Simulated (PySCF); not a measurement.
# C3H9ClGe: core binding energies at several levels of theory

Aim: compute the core binding energies of C3H9ClGe (`C[C](C)(Cl)[GeH3]`) at several levels, and see how far they spread and what each costs.

The runs use PySCF 2.14.0, with density-fitted response routines of our own; the level of theory stands in each step. All values are computed, except where a source is named. Atoms count from 0, in the outputs and in this text.

## (1) Starting geometry

14 atoms, charge 0, multiplicity 1; geometry from: GFN2-xTB. The atoms were then displaced at random by about 0.01 Å, so the start is not that level's minimum.

Bonds of the start (Å): C0–C1 1.53, C1–C2 1.51, C1–Cl3 1.81, C1–Ge4 1.99, C0–H5 1.12, C0–H6 1.07, C0–H7 1.08, C2–H8 1.07, C2–H9 1.10, C2–H10 1.10, Ge4–H11 1.48, Ge4–H12 1.51, Ge4–H13 1.50.

## (2) Relaxing the molecule at PBE0-D3(BJ)/def2-SVP

The job: settings as JSON, then the geometry in Å.

```
{"job": {"xc": "PBE0", "basis": "def2-SVP", "d3": "d3bj", "grid": 1, "shake": 0.01, "kind": "geom"}, "charge": 0, "multiplicity": 1}
C      0.894450    -0.653330    -1.107580
C      0.259750    -0.186500     0.198780
C      0.761970     1.173580     0.618180
Cl     0.760150    -1.376920     1.464520
Ge    -1.727440    -0.311630     0.213700
H      0.561670     0.062100    -1.903970
H      0.545080    -1.632040    -1.369540
H      1.977520    -0.626780    -1.063610
H      0.469310     1.929180    -0.083170
H      0.375440     1.449130     1.609700
H      1.860770     1.177910     0.698110
H     -2.126000    -1.701930    -0.091490
H     -2.249510     0.056430     1.576470
H     -2.370290     0.625720    -0.767850
```

Started as:

```bash
$ OMP_NUM_THREADS=1 python probes_run.py task.json out
```

This one command runs all jobs of the session in turn.

Output:

```text
step   0  E = -2655.88771598  max force = 0.031812
step   1  E = -2655.89253920  max force = 0.005400
step   2  E = -2655.89281882  max force = 0.000911
step   3  E = -2655.89282911  max force = 0.000401
optimisation converged
```

It took 31 s on 1 thread of Arm Neoverse V2, shared host; peak memory 0.54 GiB.

Step by step:

```
step  energy from step 0 (eV)  largest force component (eV/Å)
   0                   0.0000                          1.6358
   1                  -0.1312                          0.2777
   2                  -0.1389                          0.0468
   3                  -0.1391                          0.0206
```

Close pairs (by a distance rule), those that changed most:

```
   bond  before (Å)  after (Å)  change (Å)
Ge4–H11       1.478      1.536      +0.058
Ge4–H13       1.502      1.545      +0.043
Ge4–H12       1.505      1.537      +0.032
  C2–H8       1.072      1.102      +0.031
  C0–H6       1.072      1.099      +0.028
  C0–H5       1.121      1.102      -0.019
 C1–Cl3       1.808      1.826      +0.018
  C0–H7       1.084      1.102      +0.018
```

The end geometry stands in the next job.

```
                         at the end point                value
rotational constants (GHz, main isotopes)  3.233, 1.620, 1.430
                        dipole moment (D)                 1.78
```

## (3) Core-electron binding energies: SCAN, X2C

The job: settings as JSON, then the geometry in Å.

```
{"job": {"kind": "xps"}, "charge": 0, "multiplicity": 1}
C      1.692781    -0.925903    -0.600584
C      1.137644    -0.524145     0.753104
C      1.612354     0.849941     1.187071
Cl     1.728629    -1.735823     1.985060
Ge    -0.838189    -0.674661     0.808497
H      1.342287    -0.223351    -1.374467
H      1.375873    -1.939672    -0.884686
H      2.794587    -0.903071    -0.588535
H      1.277255     1.610013     0.462339
H      1.222499     1.121297     2.178703
H      2.713208     0.880641     1.231837
H     -1.242296    -2.115731     0.461233
H     -1.334421    -0.297301     2.213137
H     -1.445012     0.295011    -0.229967
```

Level: delta-SCF UKS SCAN, pcX-2 on the ionised atom, pcseg-1 elsewhere, spin-free X2C.

Output:

```text
ground state, core basis on atom 0 (C), 163 functions
  cycle   1  E = -2675.10434495  |g| = 4.26e-01
  cycle   2  E = -2675.08327833  |g| = 5.05e-01
  cycle   3  E = -2675.15203667  |g| = 5.18e-02
  cycle   4  E = -2675.15237336  |g| = 3.90e-02
  cycle   5  E = -2675.15277570  |g| = 8.02e-03
  cycle   6  E = -2675.15279240  |g| = 1.94e-03
  cycle   7  E = -2675.15279388  |g| = 6.14e-04
  cycle   8  E = -2675.15279415  |g| = 1.39e-04
  E(ground) = -2675.29365984 Eh
hole in C 1s of atom 0
  cycle   1  E = -2663.89729325  |g| = 1.51e+00
  cycle   2  E = -2663.18309215  |g| = 1.83e+00
  cycle   3  E = -2664.39556581  |g| = 3.74e-01
  cycle   4  E = -2664.42812213  |g| = 2.50e-01
  cycle   5  E = -2664.46002541  |g| = 5.81e-02
  cycle   6  E = -2664.46137559  |g| = 1.78e-02
  cycle   7  E = -2664.46155096  |g| = 5.33e-03
  cycle   8  E = -2664.46157109  |g| = 1.66e-03
  cycle   9  E = -2664.46157304  |g| = 9.18e-04
  cycle  10  E = -2664.46157457  |g| = 3.50e-04
  E(ion) = -2664.60050463 Eh   <S^2> = 0.7682   hole on atom = 1.000   binding energy = 290.976 eV
ground state, core basis on atom 1 (C), 163 functions
  cycle   1  E = -2675.15703012  |g| = 5.91e-02
  cycle   2  E = -2675.15699296  |g| = 2.31e-02
  cycle   3  E = -2675.15702376  |g| = 2.06e-02
  cycle   4  E = -2675.15713721  |g| = 5.28e-03
  cycle   5  E = -2675.15714348  |g| = 6.97e-04
  cycle   6  E = -2675.15714397  |g| = 1.18e-04
  E(ground) = -2675.29728590 Eh
hole in C 1s of atom 1
  cycle   1  E = -2663.83744739  |g| = 1.52e+00
  cycle   2  E = -2662.19737047  |g| = 2.39e+00
  cycle   3  E = -2664.32390389  |g| = 4.78e-01
  cycle   4  E = -2664.40433259  |g| = 2.34e-01
  cycle   5  E = -2664.43333620  |g| = 5.95e-02
  cycle   6  E = -2664.43529133  |g| = 1.55e-02
  cycle   7  E = -2664.43542567  |g| = 5.86e-03
  cycle   8  E = -2664.43545655  |g| = 2.46e-03
  cycle   9  E = -2664.43546851  |g| = 1.45e-03
  cycle  10  E = -2664.43547031  |g| = 5.32e-04
  cycle  11  E = -2664.43547032  |g| = 1.92e-04
  E(ion) = -2664.57202728 Eh   <S^2> = 0.7851   hole on atom = 1.000   binding energy = 291.849 eV
ground state, core basis on atom 3 (Cl), 174 functions
  cycle   1  E = -2675.33793394  |g| = 4.87e-01
  cycle   2  E = -2675.33806050  |g| = 5.07e-02
  cycle   3  E = -2675.33793926  |g| = 4.40e-02
  cycle   4  E = -2675.33822638  |g| = 1.19e-02
  cycle   5  E = -2675.33826045  |g| = 3.87e-03
  cycle   6  E = -2675.33826477  |g| = 4.62e-04
  E(ground) = -2675.46461573 Eh
hole in Cl 1s of atom 3
  cycle   1  E = -2570.15074572  |g| = 5.47e+00
  cycle   2  E = -2570.54172469  |g| = 2.20e+00
  cycle   3  E = -2571.02836371  |g| = 8.55e-01
  cycle   4  E = -2571.36597081  |g| = 2.52e-01
  cycle   5  E = -2571.40028516  |g| = 8.50e-02
  cycle   6  E = -2571.40327107  |g| = 3.39e-02
  cycle   7  E = -2571.40367638  |g| = 1.59e-02
  cycle   8  E = -2571.40380779  |g| = 4.71e-03
  cycle   9  E = -2571.40381986  |g| = 1.07e-03
  cycle  10  E = -2571.40381828  |g| = 2.30e-04
  E(ion) = -2571.53791387 Eh   <S^2> = 0.7524   hole on atom = 1.000   binding energy = 2827.990 eV
hole in Cl 2p of atom 3
  cycle   1  E = -2667.28654039  |g| = 1.71e+00
  cycle   2  E = -2667.20580226  |g| = 1.33e+00
  cycle   3  E = -2667.70042166  |g| = 3.12e-01
  cycle   4  E = -2667.75094841  |g| = 1.35e-01
  cycle   5  E = -2667.75900629  |g| = 5.90e-02
  cycle   6  E = -2667.76054115  |g| = 1.67e-02
  cycle   7  E = -2667.76068745  |g| = 5.41e-03
  cycle   8  E = -2667.76070279  |g| = 1.09e-03
  cycle   9  E = -2667.76070177  |g| = 1.85e-04
  E(ion) = -2667.89463746 Eh   <S^2> = 0.7520   hole on atom = 1.001   binding energy = 205.990 eV
  2p3/2 = 205.395 eV   2p1/2 = 207.049 eV
```

It took 28 s on 1 thread of Arm Neoverse V2, shared host; peak memory 0.61 GiB.

Binding energies by hole, beside the orbital energy of the ground state; the difference holds orbital relaxation and, for a density functional, its self-interaction error:

```
       hole  stands for                                       environment  ΔSCF (eV; 2p as the shell's mean)  −ε (eV)   ⟨S²⟩
  C1s on C0      C0, C2                                     methyl carbon                             290.98    273.9  0.768
  C1s on C1          C1  fully substituted sp3 carbon bonded to Cl and Ge                             291.85    275.7  0.785
Cl1s on Cl3         Cl3                              chlorine bonded to C                            2827.99   2763.2  0.752
Cl2p on Cl3         Cl3                              chlorine bonded to C                             205.95    193.1  0.752
```

Each hole run stands for the others of its class of like atoms.

With the spin-orbit splitting: Cl3 2p3/2 205.39, 2p1/2 207.05 eV. The table gives each 2p level as the mean over the whole 2p shell (two parts 2p3/2, one part 2p1/2), which differs a little from the single hole in the log.

## (4) X-ray photoelectron lines: B3LYP, X2C

Same as in step 3 but for these lines:

```diff
@@ -1,2 +1,2 @@
-{"job": {"kind": "xps"}, "charge": 0, "multiplicity": 1}
+{"job": {"kind": "xps", "xc": "B3LYP"}, "charge": 0, "multiplicity": 1}
 C      1.692781    -0.925903    -0.600584
```

Method: delta-SCF UKS B3LYP, pcX-2 on the ionised atom, pcseg-1 elsewhere, spin-free X2C.

Output:

```text
ground state, core basis on atom 0 (C), 163 functions
  cycle   1  E = -2675.23713968  |g| = 3.71e-01
  cycle   2  E = -2675.23029400  |g| = 4.14e-01
  cycle   3  E = -2675.27439111  |g| = 3.30e-02
  cycle   4  E = -2675.27449561  |g| = 2.58e-02
  cycle   5  E = -2675.27466134  |g| = 5.36e-03
  cycle   6  E = -2675.27466608  |g| = 1.00e-03
  cycle   7  E = -2675.27466963  |g| = 2.91e-04
  E(ground) = -2675.27816648 Eh
hole in C 1s of atom 0
  cycle   1  E = -2664.02227533  |g| = 1.51e+00
  cycle   2  E = -2663.48165706  |g| = 1.74e+00
  cycle   3  E = -2664.53906181  |g| = 2.94e-01
  cycle   4  E = -2664.56463399  |g| = 1.64e-01
  cycle   5  E = -2664.57799855  |g| = 3.38e-02
  cycle   6  E = -2664.57851374  |g| = 9.34e-03
  cycle   7  E = -2664.57856576  |g| = 1.91e-03
  cycle   8  E = -2664.57856897  |g| = 8.90e-04
  cycle   9  E = -2664.57856963  |g| = 3.84e-04
  E(ion) = -2664.58207389 Eh   <S^2> = 0.7599   hole on atom = 1.000   binding energy = 291.056 eV
ground state, core basis on atom 1 (C), 163 functions
  cycle   1  E = -2675.27720307  |g| = 4.46e-02
  cycle   2  E = -2675.27701280  |g| = 3.47e-02
  cycle   3  E = -2675.27719643  |g| = 2.18e-02
  cycle   4  E = -2675.27731622  |g| = 1.71e-03
  cycle   5  E = -2675.27731615  |g| = 1.79e-04
  E(ground) = -2675.28077643 Eh
hole in C 1s of atom 1
  cycle   1  E = -2663.96374684  |g| = 1.53e+00
  cycle   2  E = -2662.59378745  |g| = 2.29e+00
  cycle   3  E = -2664.48086651  |g| = 3.90e-01
  cycle   4  E = -2664.53779439  |g| = 1.72e-01
  cycle   5  E = -2664.55358725  |g| = 3.35e-02
  cycle   6  E = -2664.55421861  |g| = 7.54e-03
  cycle   7  E = -2664.55425074  |g| = 2.39e-03
  cycle   8  E = -2664.55425749  |g| = 1.08e-03
  cycle   9  E = -2664.55425921  |g| = 5.09e-04
  cycle  10  E = -2664.55426109  |g| = 1.08e-04
  E(ion) = -2664.55776260 Eh   <S^2> = 0.7660   hole on atom = 1.000   binding energy = 291.788 eV
ground state, core basis on atom 3 (Cl), 174 functions
  cycle   1  E = -2675.46009156  |g| = 2.65e-01
  cycle   2  E = -2675.46011873  |g| = 5.22e-02
  cycle   3  E = -2675.45992212  |g| = 4.84e-02
  cycle   4  E = -2675.46038240  |g| = 1.33e-02
  cycle   5  E = -2675.46042869  |g| = 2.06e-03
  cycle   6  E = -2675.46042903  |g| = 2.09e-04
  E(ground) = -2675.46386952 Eh
hole in Cl 1s of atom 3
  cycle   1  E = -2570.36375252  |g| = 5.52e+00
  cycle   2  E = -2570.88776685  |g| = 2.14e+00
  cycle   3  E = -2571.41285232  |g| = 6.97e-01
  cycle   4  E = -2571.59861299  |g| = 2.02e-01
  cycle   5  E = -2571.61915482  |g| = 5.26e-02
  cycle   6  E = -2571.62049084  |g| = 9.88e-03
  cycle   7  E = -2571.62053875  |g| = 2.58e-03
  cycle   8  E = -2571.62054305  |g| = 4.68e-04
  E(ion) = -2571.62405102 Eh   <S^2> = 0.7513   hole on atom = 1.000   binding energy = 2825.625 eV
hole in Cl 2p of atom 3
  cycle   1  E = -2667.42913007  |g| = 1.66e+00
  cycle   2  E = -2667.47314807  |g| = 1.23e+00
  cycle   3  E = -2667.87900397  |g| = 1.94e-01
  cycle   4  E = -2667.89619149  |g| = 9.22e-02
  cycle   5  E = -2667.90032275  |g| = 2.79e-02
  cycle   6  E = -2667.90066418  |g| = 6.20e-03
  cycle   7  E = -2667.90068631  |g| = 1.53e-03
  cycle   8  E = -2667.90068591  |g| = 4.49e-04
  E(ion) = -2667.90416338 Eh   <S^2> = 0.7529   hole on atom = 1.001   binding energy = 205.710 eV
  2p3/2 = 205.008 eV   2p1/2 = 206.664 eV
```

Wall time 37 s (1 thread of Arm Neoverse V2, shared host); peak memory 0.8 GiB.

The holes in one table. −ε is the ground-state orbital energy:

```
       hole  stands for                                       environment  ΔSCF (eV; 2p as the shell's mean)  −ε (eV)   ⟨S²⟩
  C1s on C0      C0, C2                                     methyl carbon                             291.06    277.3  0.760
  C1s on C1          C1  fully substituted sp3 carbon bonded to Cl and Ge                             291.79    279.0  0.766
Cl1s on Cl3         Cl3                              chlorine bonded to C                            2825.63   2771.7  0.751
Cl2p on Cl3         Cl3                              chlorine bonded to C                             205.56    195.9  0.753
```

Each hole run stands for the others of its class of like atoms.

With the spin-orbit splitting: Cl3 2p3/2 205.01, 2p1/2 206.66 eV. The table gives each 2p level as the mean over the whole 2p shell (two parts 2p3/2, one part 2p1/2), which differs a little from the single hole in the log.

## (5) Core-electron binding energies: PBE0, X2C

Same as in step 4 but for these lines:

```diff
@@ -1,2 +1,2 @@
-{"job": {"kind": "xps", "xc": "B3LYP"}, "charge": 0, "multiplicity": 1}
+{"job": {"kind": "xps", "xc": "PBE0"}, "charge": 0, "multiplicity": 1}
 C      1.692781    -0.925903    -0.600584
```

With the program's defaults for keys left out, this is: delta-SCF UKS PBE0, pcX-2 on the ionised atom, pcseg-1 elsewhere, spin-free X2C.

Output:

```text
ground state, core basis on atom 0 (C), 163 functions
  cycle   1  E = -2674.60456316  |g| = 3.33e-01
  cycle   2  E = -2674.60365547  |g| = 3.53e-01
  cycle   3  E = -2674.63497922  |g| = 4.24e-02
  cycle   4  E = -2674.63525711  |g| = 2.72e-02
  cycle   5  E = -2674.63544851  |g| = 3.73e-03
  cycle   6  E = -2674.63545128  |g| = 7.94e-04
  cycle   7  E = -2674.63545292  |g| = 2.34e-04
  E(ground) = -2674.63841987 Eh
hole in C 1s of atom 0
  cycle   1  E = -2663.40468489  |g| = 1.51e+00
  cycle   2  E = -2663.01024251  |g| = 1.62e+00
  cycle   3  E = -2663.92499615  |g| = 2.78e-01
  cycle   4  E = -2663.95053807  |g| = 1.36e-01
  cycle   5  E = -2663.95969864  |g| = 2.92e-02
  cycle   6  E = -2663.96009294  |g| = 7.74e-03
  cycle   7  E = -2663.96013085  |g| = 1.96e-03
  cycle   8  E = -2663.96013406  |g| = 9.02e-04
  cycle   9  E = -2663.96013636  |g| = 3.71e-04
  E(ion) = -2663.96310311 Eh   <S^2> = 0.7630   hole on atom = 1.000   binding energy = 290.490 eV
ground state, core basis on atom 1 (C), 163 functions
  cycle   1  E = -2674.63961692  |g| = 6.04e-02
  cycle   2  E = -2674.63947090  |g| = 3.20e-02
  cycle   3  E = -2674.63952197  |g| = 2.88e-02
  cycle   4  E = -2674.63972747  |g| = 2.14e-03
  cycle   5  E = -2674.63973006  |g| = 1.68e-04
  E(ground) = -2674.64267767 Eh
hole in C 1s of atom 1
  cycle   1  E = -2663.34184168  |g| = 1.53e+00
  cycle   2  E = -2662.18875571  |g| = 2.15e+00
  cycle   3  E = -2663.86191466  |g| = 3.78e-01
  cycle   4  E = -2663.91912990  |g| = 1.46e-01
  cycle   5  E = -2663.93056875  |g| = 2.85e-02
  cycle   6  E = -2663.93103577  |g| = 6.78e-03
  cycle   7  E = -2663.93106873  |g| = 2.59e-03
  cycle   8  E = -2663.93108035  |g| = 1.19e-03
  cycle   9  E = -2663.93108396  |g| = 5.28e-04
  cycle  10  E = -2663.93108359  |g| = 1.12e-04
  E(ion) = -2663.93405566 Eh   <S^2> = 0.7722   hole on atom = 1.000   binding energy = 291.396 eV
ground state, core basis on atom 3 (Cl), 174 functions
  cycle   1  E = -2674.82205560  |g| = 3.26e-01
  cycle   2  E = -2674.82205126  |g| = 4.59e-02
  cycle   3  E = -2674.82178732  |g| = 4.97e-02
  cycle   4  E = -2674.82233105  |g| = 1.01e-02
  cycle   5  E = -2674.82235342  |g| = 1.39e-03
  cycle   6  E = -2674.82235399  |g| = 1.54e-04
  E(ground) = -2674.82509253 Eh
hole in Cl 1s of atom 3
  cycle   1  E = -2569.74723731  |g| = 5.51e+00
  cycle   2  E = -2570.37272302  |g| = 2.02e+00
  cycle   3  E = -2570.85151851  |g| = 6.02e-01
  cycle   4  E = -2570.98871120  |g| = 1.73e-01
  cycle   5  E = -2571.00397874  |g| = 4.20e-02
  cycle   6  E = -2571.00483573  |g| = 7.86e-03
  cycle   7  E = -2571.00486103  |g| = 2.99e-03
  cycle   8  E = -2571.00486815  |g| = 8.92e-04
  cycle   9  E = -2571.00486819  |g| = 1.56e-04
  E(ion) = -2571.00765624 Eh   <S^2> = 0.7513   hole on atom = 1.000   binding energy = 2825.016 eV
hole in Cl 2p of atom 3
  cycle   1  E = -2666.79756588  |g| = 1.66e+00
  cycle   2  E = -2666.90642879  |g| = 1.15e+00
  cycle   3  E = -2667.25290611  |g| = 1.69e-01
  cycle   4  E = -2667.26621212  |g| = 7.73e-02
  cycle   5  E = -2667.26920643  |g| = 2.04e-02
  cycle   6  E = -2667.26938983  |g| = 4.61e-03
  cycle   7  E = -2667.26940022  |g| = 1.41e-03
  cycle   8  E = -2667.26940152  |g| = 4.57e-04
  E(ion) = -2667.27215678 Eh   <S^2> = 0.7535   hole on atom = 1.001   binding energy = 205.526 eV
  2p3/2 = 204.828 eV   2p1/2 = 206.480 eV
```

It took 38 s on 1 thread of Arm Neoverse V2, shared host; peak memory 0.77 GiB.

The holes in one table. −ε is the ground-state orbital energy:

```
       hole  stands for                                       environment  ΔSCF (eV; 2p as the shell's mean)  −ε (eV)   ⟨S²⟩
  C1s on C0      C0, C2                                     methyl carbon                             290.49    278.6  0.763
  C1s on C1          C1  fully substituted sp3 carbon bonded to Cl and Ge                             291.40    280.5  0.772
Cl1s on Cl3         Cl3                              chlorine bonded to C                            2825.02   2776.8  0.751
Cl2p on Cl3         Cl3                              chlorine bonded to C                             205.38    197.1  0.753
```

Each hole run stands for the others of its class of like atoms.

With the spin-orbit splitting: Cl3 2p3/2 204.83, 2p1/2 206.48 eV. The table gives each 2p level as the mean over the whole 2p shell (two parts 2p3/2, one part 2p1/2), which differs a little from the single hole in the log.

(Part 1 of 3 ends here.)
